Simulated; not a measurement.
# BrF2HOSn, SMILES [OH][Sn]([F])([F])[Br]: a ladder of methods at one geometry

With the Python package of the program (0.2.0).

The script reads `brf2hosn.xyz`:
```text
6

O    -0.48040    0.06450    1.56970
Sn   -0.16720   -0.04580   -0.38400
F    -1.74830    0.56240   -1.39770
F     0.28740   -1.88580   -0.83070
Br    1.82830    1.37660   -0.99320
H     0.32230   -0.13590    1.98970
```

Notebook, run cell by cell (the value of a cell's last expression is shown):

**Cell 1**
```python
from pathlib import Path

import dft as az
import numpy as np
```

**Cell 2**
```python
params = {
    'basis': 'def2-SVP',
}
```

**Cell 3**
```python
mol = az.Crystal.molecule_from_extxyz('brf2hosn.xyz')
```

**Cell 4**
```python
calc = mol.calculation().basis(gaussian=params['basis'])
```

**Cell 5**
```python
print('functional    E (Ha)        dipole (D)   HOMO (eV)  LUMO (eV)')
for name in ['r2scan', 'b3lyp', 'hf', 'revpbe', 'pbe0']:
    rep = calc.functional(name).forces().orbitals().run(threads=1, pin='off', runs_dir='runs').report
    lines = Path(rep['orbitals_path']).read_text().splitlines()
    field_of = lambda key: [line.split('=')[1].strip() for line in lines if line.startswith(key)]
    orbitals = [(27.211386 * float(e), s, float(n)) for e, s, n in zip(field_of('Ene='), field_of('Spin='), field_of('Occup='))]
    homo = max(e for e, _, n in orbitals if n > 0.5)
    lumo = min(e for e, _, n in orbitals if n < 0.5)
    dipole = 4.803205 * np.linalg.norm(rep['charge_distribution']['dipole_moment_e_ang'])
    print(f'{name:10s} {rep["free_energy_ev"] / 27.211386246:14.6f} {dipole:9.3f} {homo:11.3f} {lumo:10.3f}')
```
Output:
```text
functional    E (Ha)        dipole (D)   HOMO (eV)  LUMO (eV)
r2scan       -3063.486637     2.126      -8.191     -4.365
b3lyp        -3063.624120     2.201      -8.864     -3.858
hf           -3059.639807     2.389     -12.465      0.072
revpbe       -3063.265739     2.040      -7.675     -4.311
pbe0         -3062.968128     2.190      -9.224     -3.629
```

Caveats:
- Total energies depend on the basis set; only differences at equal settings carry meaning.
- The geometry is a force-field or estimated start, not a minimum of this method, and the basis set is short of its limit. A lower total doesn't mark the better method: functionals have no common bound, and MP2 and coupled cluster aren't variational.
- def2 sets replace the cores of elements past krypton by effective core potentials.
- b3lyp holds the VWN-RPA fit, as in Gaussian; the form of ORCA and Turbomole is b3lyp5.
- Levels such as HOMO and LUMO are orbital energies: with these approximate functionals they aren't the ionisation energy and electron affinity, and their gap isn't the fundamental gap.
- Run time: 21 s on 1 thread of Arm Neoverse V2, with other jobs on the host, peak memory 0.34 GiB.
